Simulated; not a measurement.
# NiSe: the cost of one run

Method: DFT PBE, scalar-relativistic, plane waves, PAW.

21 further runs of the same task are left out: 1 for a known fault of the program, 1 that didn't finish, 19 set aside as unsound or not needed.

### Step 1. The starting structure

The structure is hexagonal, space group P6_3/mmc (No. 194). The conventional cell has a = 3.661 Å, b = 3.661 Å, c = 5.356 Å, α = 90.00°, β = 90.00°, γ = 120.00°. Around Ni (site symmetry -3m) lie 6 Se at 2.50 Å and 2 Ni at 2.68 Å. Around Se (site symmetry -6m2) lie 6 Ni at 2.50 Å.

Structure file:

```cif
data_structure
_symmetry_space_group_name_H-M 'P 1'
_symmetry_Int_Tables_number 1
_cell_length_a 3.6613
_cell_length_b 3.6613
_cell_length_c 5.3562
_cell_angle_alpha 90.000
_cell_angle_beta 90.000
_cell_angle_gamma 120.000
_cell_volume 62.18
loop_
_atom_site_label
_atom_site_type_symbol
_atom_site_fract_x
_atom_site_fract_y
_atom_site_fract_z
_atom_site_occupancy
Ni1 Ni 0.00000 0.00000 0.00000 1
Ni2 Ni 0.00000 0.00000 0.50000 1
Se1 Se 0.33333 0.66667 0.25000 1
Se2 Se 0.66667 0.33333 0.75000 1
```

Source of the structure: the Crystallography Open Database.

### Step 5. The grid

The energy is mapped over volume and a fixed ferromagnetic moment.

- volume per atom: 7 values from 13.62 to 17.34 Å³
- total spin moment of the cell, held fixed: 9 values from 0.00 to 2.00 μB

Nothing else is relaxed (shape and fractional coordinates fixed). Points are written as (first, second).

(The set-up runs are not shown.)

### Step 6. Grid point (13.62 Å³, 1.50 μB)

File input.yaml:

```yaml
crystal:
  lattice:
    - [3.5479911769, 0.0, 0.0]
    - [-1.7739955885, 3.0726504916, 0.0]
    - [0.0, 0.0, 4.9988365002]
  atoms:
    - { symbol: Ni, position: [0.0, 0.0, 0.0], spin: 0.75 }
    - { symbol: Ni, position: [0.0, 0.0, 0.5], spin: 0.75 }
    - { symbol: Se, position: [0.3333333333, 0.6666666667, 0.25] }
    - { symbol: Se, position: [0.6666666667, 0.3333333333, 0.75] }
basis:
  ecutwfc: 520.0
kpoints:
  mp_grid: { grid: [15, 15, 8] }
hamiltonian:
  xc: pbe
scf:
  occupations: { method: gaussian, width: 0.15 }
  lower_state_search: "off"
output:
  forces: true
  stress: true
  eigenvalues: true
  populations: true
magnetization:
  spin_polarized: true
  initial_magnetization: 1.5
  spin_locking: { lock_magnetization: hard }
```

Command:

```bash
$ dft run input.yaml --threads 4 --pin off --max-ram 8192MiB --backend cpu --events-out ev --progress --plain --runs-dir out
```

What time and memory should one allow on 4 threads of Arm Neoverse V1, shared host?

About 17 s, with a peak of 0.81 GiB.
